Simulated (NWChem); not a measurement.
# the pair InF3···C3HN: a chain of runs

Aim: a single-point energy (singlet C3HF3InN, wB97X-D3/STO-3G), then a single-point energy (singlet InF3, wB97X-D3/STO-3G), then the energy (singlet C3HN, wB97X-D3/STO-3G), then a single-point energy (singlet InF3, wB97X-D3/STO-3G), then the energy (singlet C3HN, wB97X-D3/STO-3G) of C3HF3InN and its partners. 

The calculation is run with NWChem 7.3.0.

**1. Starting point**

C3HF3InN: 9 atoms, total charge 0, spin state singlet. The two molecules were placed rigidly side by side, at 0.8 times their contact distance; the pair isn't optimised.

Bond lengths: F1–In2 1.918 Å, In2–F3 1.918 Å, In2–F4 1.918 Å, C5–C6 1.201 Å, C6–C7 1.369 Å, C7–N8 1.154 Å, C5–H9 1.066 Å. Angles: F1–In2–F3 120.0°, F1–In2–F4 120.0°, F3–In2–F4 120.0°, C5–C6–C7 180.0°, C6–C7–N8 180.0°, C6–C5–H9 179.9°.

**2. The energy at wB97X-D3/STO-3G (run 1)**

c3hf3inn.nw

```
start c3hf3inn
title "C3HF3InN"
memory 2200 mb

geometry noautosym nocenter noautoz
  F     -1.319520    -0.360420     1.344880
  In     0.000080    -0.000020    -0.000030
  F      1.754280    -0.762020     0.148770
  F     -0.434820     1.122470    -1.493620
  C      0.374640    -2.298940     3.077110
  C      1.467870    -2.281130     2.580070
  C      2.713650    -2.261690     2.012940
  N      3.763810    -2.245620     1.534280
  H     -0.594850    -2.314410     3.518970
end

basis "ao basis" spherical bse
  * library STO-3G
end

dft
  xc wb97x-d3
  grid fine
  convergence energy 1e-08
  iterations 100
  mulliken
  noprint "final vectors analysis"
end

task dft
```

On the command line:

```sh
$ nwchem c3hf3inn.nw > c3hf3inn.out
```

The log of the run:

```text
[...]
          Wavefunction type:  closed shell.
          No. of atoms     :     9
          No. of electrons :   102
[...]
          Charge           :     0
          Spin multiplicity:     1
[...]
          AO basis - number of functions:    63
[...]
              XC Information
              --------------
                    wb97x-d3  Method XC Functional
                     Hartree-Fock (Exact) Exchange  1.000
                      wb97x-d3 Exchange Functional  1.000
                   wb97x-d3 Correlation Functional  1.000
[...]
 d= 0,ls=0.0,diis     1  -6147.2060227775 -6.89D+03  4.03D-02  1.53D+00     1.8
[...]
 d= 0,ls=0.0,diis    11  -6147.5843000166 -4.60D-09  6.03D-07  1.02D-09    18.3
         Total DFT energy =    -6147.584300016568
      One electron energy =    -9989.984665331223
           Coulomb energy =     3314.265306235997
    Exchange-Corr. energy =     -212.154936773989
 Nuclear repulsion energy =      740.292696308551
    Dispersion correction =       -0.002700455903
[...]
      Total Density - Mulliken Population Analysis
     ---------------------------------------------
    Atom       Charge   Shell Charges
 -----------   ------   -------------------------------------------------------
    1 F    9     9.25   2.00  1.97  5.29
    2 In  49    48.25   2.00  2.00  6.00  2.00  5.99  2.01  5.97  0.93  1.48 10.00  9.88
    3 F    9     9.24   2.00  1.97  5.28
    4 F    9     9.25   2.00  1.97  5.28
    5 C    6     6.07   1.99  1.13  2.95
    6 C    6     6.03   1.99  1.03  3.01
    7 C    6     5.91   1.99  1.00  2.92
    8 N    7     7.15   2.00  1.80  3.35
    9 H    1     0.85   0.85
[...]
```

It took 19 s on 1 thread of AMD EPYC 9R14 (Zen 4), shared host; peak memory 0.12 GiB.

**3. InF3: the energy at wB97X-D3/STO-3G (run 2)**

sp.nw

```
start sp
title "F3In wB97X-D3"
memory total 2200 mb

geometry noautosym nocenter noautoz
   F       -1.319520      -0.360420       1.344880
   In       0.000080      -0.000020      -0.000030
   F        1.754280      -0.762020       0.148770
   F       -0.434820       1.122470      -1.493620
end

basis spherical bse
   * library STO-3G
end

dft
   xc wb97x-d3
   grid fine
   convergence energy 1e-08
   iterations 100
   mulliken
   print low
end

task dft energy
```

On the command line:

```sh
$ nwchem sp.nw > sp.out
```

The log of the run:

```text
[...]
 d= 0,ls=0.0,diis     1  -5979.9665702676 -6.38D+03  4.70D-02  6.86D-01     0.8
[...]
 d= 0,ls=0.0,diis     8  -5980.2119694774 -2.17D-10  1.30D-06  1.91D-09     5.0
         Total DFT energy =    -5980.211969477428
      One electron energy =    -9093.151658347781
           Coulomb energy =     2898.032489607759
    Exchange-Corr. energy =     -188.747574530390
 Nuclear repulsion energy =      403.655091194878
    Dispersion correction =       -0.000317401895
[...]
      Total Density - Mulliken Population Analysis
     ---------------------------------------------
    Atom       Charge   Shell Charges
 -----------   ------   -------------------------------------------------------
    1 F    9     9.25   2.00  1.97  5.28
    2 In  49    48.26   2.00  2.00  6.00  2.00  5.99  2.01  5.97  0.93  1.48 10.00  9.88
    3 F    9     9.25   2.00  1.97  5.28
    4 F    9     9.25   2.00  1.97  5.28
[...]
```

Run time: 5.7 s. Hardware: 1 thread of AMD EPYC 9R14 (Zen 4), shared host; peak memory 0.11 GiB.

**4. C3HN: a single-point energy at wB97X-D3/STO-3G (run 3)**

mol.nw

```
START mol
memory total 2200 mb

GEOMETRY noautosym nocenter noautoz
C        0.374640      -2.298940       3.077110
C        1.467870      -2.281130       2.580070
C        2.713650      -2.261690       2.012940
N        3.763810      -2.245620       1.534280
H       -0.594850      -2.314410       3.518970
END

BASIS spherical bse
* library STO-3G
END

DFT
xc wb97x-d3
grid fine
convergence energy 1e-08
iterations 100
mulliken
print low
END

TASK dft energy
```

On the command line:

```sh
$ nwchem mol.nw > mol.out
```

The log of the run:

```text
[...]
 d= 0,ls=0.0,diis     1   -167.2431450207 -2.44D+02  7.37D-02  8.19D-01     0.4
[...]
 d= 0,ls=0.0,diis    10   -167.3708508363 -9.60D-10  1.27D-06  3.27D-10     2.9
         Total DFT energy =     -167.370850836260
      One electron energy =     -378.202779116043
           Coulomb energy =      156.987987583204
    Exchange-Corr. energy =      -23.405688622402
 Nuclear repulsion energy =       77.249963241031
    Dispersion correction =       -0.000333922050
[...]
      Total Density - Mulliken Population Analysis
     ---------------------------------------------
    Atom       Charge   Shell Charges
 -----------   ------   -------------------------------------------------------
    1 C    6     6.06   1.99  1.13  2.94
    2 C    6     6.02   1.99  1.02  3.00
    3 C    6     5.92   1.99  1.00  2.92
    4 N    7     7.15   2.00  1.80  3.35
    5 H    1     0.85   0.85
[...]
```

It took 3.6 s on 1 thread of AMD EPYC 9R14 (Zen 4), shared host; peak memory 0.12 GiB.

**5. InF3 among ghost functions: a single-point energy at wB97X-D3/STO-3G (with ghost functions) (run 4)**

mol.nw

```
start mol
memory total 2200 mb
geometry noautosym nocenter noautoz
   F     -1.319520    -0.360420     1.344880
   In     0.000080    -0.000020    -0.000030
   F      1.754280    -0.762020     0.148770
   F     -0.434820     1.122470    -1.493620
   bqC      0.374640    -2.298940     3.077110
   bqC      1.467870    -2.281130     2.580070
   bqC      2.713650    -2.261690     2.012940
   bqN      3.763810    -2.245620     1.534280
   bqH     -0.594850    -2.314410     3.518970
end
basis spherical bse
   F library STO-3G
   In library STO-3G
   bqC library C STO-3G
   bqN library N STO-3G
   bqH library H STO-3G
end
dft
   xc wb97x-d3
   grid fine
   convergence energy 1e-08
   iterations 100
   mulliken
   print low
end
task dft energy
```

On the command line:

```sh
$ nwchem mol.nw > mol.out
```

The log of the run:

```text
[...]
 d= 0,ls=0.0,diis     1  -5979.9699779860 -6.38D+03  3.13D-02  6.88D-01     1.7
[...]
 d= 0,ls=0.0,diis     9  -5980.2149713860 -1.64D-09  1.44D-06  2.28D-09    13.7
         Total DFT energy =    -5980.214971385998
      One electron energy =    -9093.055965601934
           Coulomb energy =     2897.928797325137
    Exchange-Corr. energy =     -188.742576902185
 Nuclear repulsion energy =      403.655091194878
    Dispersion correction =       -0.000317401895
[...]
      Total Density - Mulliken Population Analysis
     ---------------------------------------------
    Atom       Charge   Shell Charges
 -----------   ------   -------------------------------------------------------
    1 F    9     9.25   2.00  1.97  5.28
    2 In  49    48.25   2.00  2.00  6.00  2.00  5.99  2.01  5.97  0.93  1.48 10.00  9.88
    3 F    9     9.25   2.00  1.97  5.28
    4 F    9     9.25   2.00  1.97  5.28
    5 X    0     0.00   0.00  0.00  0.00
    6 X    0     0.00   0.00  0.00  0.00
    7 X    0     0.00   0.00  0.00  0.00
    8 X    0     0.00   0.00  0.00  0.00
    9 X    0     0.00   0.00
[...]
```

Wall time 14 s (1 thread of AMD EPYC 9R14 (Zen 4), shared host); peak memory 0.12 GiB.

**6. C3HN among ghost functions: a single-point energy at wB97X-D3/STO-3G (with ghost functions) (run 5)**

mol.nw

```
start mol
title "C3HN"
memory stack 880 mb heap 220 mb global 1100 mb
geometry units angstrom noautosym nocenter noautoz
  C      0.374640    -2.298940     3.077110
  C      1.467870    -2.281130     2.580070
  C      2.713650    -2.261690     2.012940
  N      3.763810    -2.245620     1.534280
  H     -0.594850    -2.314410     3.518970
  bqF     -1.319520    -0.360420     1.344880
  bqIn     0.000080    -0.000020    -0.000030
  bqF      1.754280    -0.762020     0.148770
  bqF     -0.434820     1.122470    -1.493620
end
basis "ao basis" spherical bse
  C library STO-3G
  N library STO-3G
  H library STO-3G
  bqF library F STO-3G
  bqIn library In STO-3G
end
dft
  xc wb97x-d3
  grid fine
  convergence energy 1e-08
  maxiter 100
  mulliken
  noprint "final vectors analysis"
end
task dft energy
```

On the command line:

```sh
$ nwchem mol.nw > mol.out
```

The log of the run:

```text
[...]
          Wavefunction type:  closed shell.
          No. of atoms     :     9
          No. of electrons :    26
[...]
          Charge           :     0
          Spin multiplicity:     1
[...]
          AO basis - number of functions:    63
[...]
              XC Information
              --------------
                    wb97x-d3  Method XC Functional
                     Hartree-Fock (Exact) Exchange  1.000
                      wb97x-d3 Exchange Functional  1.000
                   wb97x-d3 Correlation Functional  1.000
[...]
 d= 0,ls=0.0,diis     1   -167.2437308780 -2.44D+02  2.46D-02  8.22D-01     1.2
[...]
 d= 0,ls=0.0,diis     8   -167.3720318326 -1.26D-09  4.10D-06  1.01D-07     9.2
         Total DFT energy =     -167.372031832579
      One electron energy =     -378.176015590456
           Coulomb energy =      156.956632088380
    Exchange-Corr. energy =      -23.402277649484
 Nuclear repulsion energy =       77.249963241031
    Dispersion correction =       -0.000333922050
[...]
      Total Density - Mulliken Population Analysis
     ---------------------------------------------
    Atom       Charge   Shell Charges
 -----------   ------   -------------------------------------------------------
    1 C    6     6.06   1.99  1.13  2.94
    2 C    6     6.02   1.99  1.02  3.00
    3 C    6     5.91   1.99  1.00  2.92
    4 N    7     7.15   2.00  1.80  3.35
    5 H    1     0.85   0.85
    6 X    0     0.00   0.00  0.00  0.00
    7 X    0     0.00   0.00  0.00 -0.00  0.00  0.00  0.00 -0.00  0.00  0.00 -0.00  0.00
    8 X    0     0.00   0.00  0.00  0.00
    9 X    0    -0.00   0.00 -0.00 -0.00
[...]
```

Run time: 9.9 s. Hardware: 1 thread of AMD EPYC 9R14 (Zen 4), shared host; peak memory 0.12 GiB.

**7. Outcome**

| quantity | value |
| --- | --- |
| run 1, wB97X-D3/STO-3G: total energy | -6147.58430 Eh |
| run 1, wB97X-D3/STO-3G: dipole moment | 2.94 D |
| run 1, wB97X-D3/STO-3G: dispersion energy | -7.09 kJ/mol |
| InF3: total energy | -5980.21197 Eh |
| InF3: dispersion energy | -0.83 kJ/mol |
| C3HN: total energy | -167.37085 Eh |
| C3HN: dispersion energy | -0.88 kJ/mol |
| InF3 among ghost functions: total energy | -5980.21497 Eh |
| InF3 among ghost functions: dispersion energy | -0.83 kJ/mol |
| C3HN among ghost functions: total energy | -167.37203 Eh |
| C3HN among ghost functions: dipole moment | 3.01 D |
| C3HN among ghost functions: dispersion energy | -0.88 kJ/mol |
| interaction energy of the rigid parts InF3 and C3HN (parts in their own basis; closest atoms 2.58 Å apart) | -0.040 eV |
| interaction energy of the rigid parts InF3 and C3HN (parts in the whole basis, counterpoise; closest atoms 2.58 Å apart) | 0.074 eV |

In words: The interaction energy of the rigid parts InF3 and C3HN (parts in their own basis; closest atoms 2.58 Å apart) is −0.04 eV (−3.9 kJ/mol). Without counterpoise this holds the superposition error of the basis. The interaction energy of the rigid parts InF3 and C3HN (parts in the whole basis, counterpoise; closest atoms 2.58 Å apart) is 0.07 eV (1.7 kcal/mol): the parts repel at this shape. The basis-set superposition error is 11.0 kJ/mol. It is larger than the uncorrected attraction, which is thus an artefact of the basis. Relativity is left out (run 1, wB97X-D3/STO-3G) although the molecule holds a heavy atom. Mulliken charges (InF3) run from -0.25 on F1 to +0.74 on In2; they depend strongly on the basis. Relativity is left out (InF3) although the molecule holds a heavy atom.
